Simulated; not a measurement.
# CH4BFOSi (SMILES O=CB[SiH2]F) at HSE06/def2-SVP

Aim: the energy change on altering one bond length of CH4BFOSi at HSE06/def2-SVP, from 2 runs. 

The calculation is run with an electronic-structure code.

152 further runs of the same task are left out: 152 set aside as unsound or not needed.

## 1. The molecule

CH4BFOSi has 9 atoms, charge 0, and is taken as a singlet. SMILES: `O=CB[SiH2]F`. The coordinates come from a PBE0-D4/def2-TZVP relaxation. This is one conformer, not always the lowest.

Bond lengths: O1–C2 1.227 Å, C2–B3 1.522 Å, B3–Si4 2.001 Å, Si4–F5 1.610 Å, C2–H6 1.099 Å, B3–H7 1.195 Å, Si4–H8 1.489 Å, Si4–H9 1.486 Å. Some angles: O1–C2–B3 90.0°, C2–B3–Si4 120.9°, B3–Si4–F5 110.9°, O1–C2–H6 122.9°, B3–C2–H6 147.1°, C2–B3–H7 117.0°, Si4–B3–H7 122.0°, B3–Si4–H8 109.8°, B3–Si4–H9 112.6°, F5–Si4–H8 107.4°.

## 2. The energy at HSE06/def2-SVP

in.yaml

```yaml
crystal:
  periodic: [false, false, false]
  atoms:
    - {symbol: O, position_ang: [-0.789500, 0.780400, 1.703800]}
    - {symbol: C, position_ang: [-0.128300, 1.442100, 0.910400]}
    - {symbol: B, position_ang: [0.628100, 0.188700, 0.495800]}
    - {symbol: Si, position_ang: [-0.077200, -1.007600, -0.945000]}
    - {symbol: F, position_ang: [-1.360800, -0.349200, -1.659700]}
    - {symbol: H, position_ang: [-0.262400, 2.525000, 0.778500]}
    - {symbol: H, position_ang: [1.608700, -0.084900, 1.121700]}
    - {symbol: H, position_ang: [0.964000, -1.202600, -1.991900]}
    - {symbol: H, position_ang: [-0.494200, -2.338100, -0.430900]}
basis:
  gaussian: {orbitals: def2-SVP}
hamiltonian: {xc: hse06}
accuracy: high
output: {orbitals: {seedname: orbitals}}
```

On the command line:

```sh
$ dft run in.yaml --threads 1 --pin off --max-ram 3480MiB --events-out events.jsonl --progress --plain --runs-dir runs
```

Standard output:

```text
Warning: RAYON_NUM_THREADS=1 ignored (pool sized by the plan → 1); use --threads N
Functional definition: HSE06
  name "HSE06"
  parameter a = 0.25
  parameter omega = 0.11/bohr
  exchange = pbe_x - a*pbe_x_sr(omega) + a*exact_x_sr(omega)
  correlation = pbe_c
2118 factors; integrals over basis functions are off by at most 3.7e-9 eV
98 factors; integrals over basis functions are off by at most 1.4e-9 eV
mean field evaluation 1: about -14398.2400 eV, gradient 3.9e1 eV
mean field evaluation 2: about -14392.7249 eV, gradient 6.8e1 eV
mean field evaluation 4: about -14401.1217 eV, gradient 3.8e0 eV
mean field evaluation 8: about -14401.3652 eV, gradient 3.4e-1 eV
mean field evaluation 16: about -14401.3655 eV, gradient 3.3e-5 eV
mean field -14401.36550561 eV, -529.2404207349 hartree, gradient 1.0e-7 eV, S^2 0.000000; 0 other end points of the search recorded, 0 dependent functions left out
reference -14401.36550903 eV, -529.2404208608 hartree; 23, 23 occupied and 71, 71 virtual orbitals, 2118 factors
Total energy: -14401.36550903 eV, -529.2404208608 hartree
```

Run time: 9 s. Hardware: 1 thread of Arm Neoverse V2, shared host; peak memory 0.33 GiB.

## 3. The distorted shape

job.yaml

```yaml
crystal:
  periodic: [false, false, false]
  atoms:
    - {symbol: O, position_ang: [-0.596987, 0.681654, 1.810990]}
    - {symbol: C, position_ang: [0.064213, 1.343354, 1.017590]}
    - {symbol: B, position_ang: [0.820613, 0.089954, 0.602990]}
    - {symbol: Si, position_ang: [0.115313, -1.106346, -0.837810]}
    - {symbol: F, position_ang: [-1.360800, -0.349200, -1.659700]}
    - {symbol: H, position_ang: [-0.069887, 2.426254, 0.885690]}
    - {symbol: H, position_ang: [1.801213, -0.183646, 1.228890]}
    - {symbol: H, position_ang: [1.156513, -1.301346, -1.884710]}
    - {symbol: H, position_ang: [-0.301687, -2.436846, -0.323710]}
basis:
  gaussian: {orbitals: def2-SVP}
hamiltonian: {xc: {name: HSE06}}
accuracy: high
output: {orbitals: {seedname: orbitals}}
```

On the command line:

```sh
$ dft run job.yaml --threads 1 --pin off --max-ram 3480MiB --events-out events.jsonl --progress --plain --runs-dir runs
```

Standard output:

```text
Warning: RAYON_NUM_THREADS=1 ignored (pool sized by the plan → 1); use --threads N
Functional definition: HSE06
  name "HSE06"
  parameter a = 0.25
  parameter omega = 0.11/bohr
  exchange = pbe_x - a*pbe_x_sr(omega) + a*exact_x_sr(omega)
  correlation = pbe_c
2109 factors; integrals over basis functions are off by at most 8.3e-9 eV
99 factors; integrals over basis functions are off by at most 1.3e-9 eV
mean field evaluation 1: about -14397.4020 eV, gradient 4.1e1 eV
mean field evaluation 2: about -14388.8975 eV, gradient 8.0e1 eV
mean field evaluation 4: about -14400.5812 eV, gradient 5.9e0 eV
mean field evaluation 8: about -14400.8512 eV, gradient 8.4e-1 eV
mean field evaluation 16: about -14400.8531 eV, gradient 1.2e-4 eV
mean field -14400.85307692 eV, -529.2215893279 hartree, gradient 3.7e-8 eV, S^2 0.000000; 0 other end points of the search recorded, 0 dependent functions left out
reference -14400.85308033 eV, -529.2215894534 hartree; 23, 23 occupied and 71, 71 virtual orbitals, 2109 factors
Total energy: -14400.85308033 eV, -529.2215894534 hartree
```

Run time: 9 s. Hardware: 1 thread of Arm Neoverse V2, shared host; peak memory 0.33 GiB.

## 4. Summary of results

At HSE06/def2-SVP:

```
                                                          quantity          value
                                         first shape: total energy  -529.24042 Eh
                                          first shape: HOMO energy       -7.73 eV
                                          first shape: LUMO energy       -2.20 eV
                                        first shape: HOMO–LUMO gap        5.54 eV
                                     distorted shape: total energy  -529.22159 Eh
                                      distorted shape: HOMO energy       -7.92 eV
                                      distorted shape: LUMO energy       -2.31 eV
                                    distorted shape: HOMO–LUMO gap        5.60 eV
energy change with the Si4–F5 bond stretched from 1.610 to 1.851 Å       0.512 eV
```

What this shows: With the Si4–F5 bond stretched from 1.610 to 1.851 Å the energy rises by 0.51 eV (49.4 kJ/mol). The first shape isn't relaxed at this level, so the change isn't measured from a minimum.
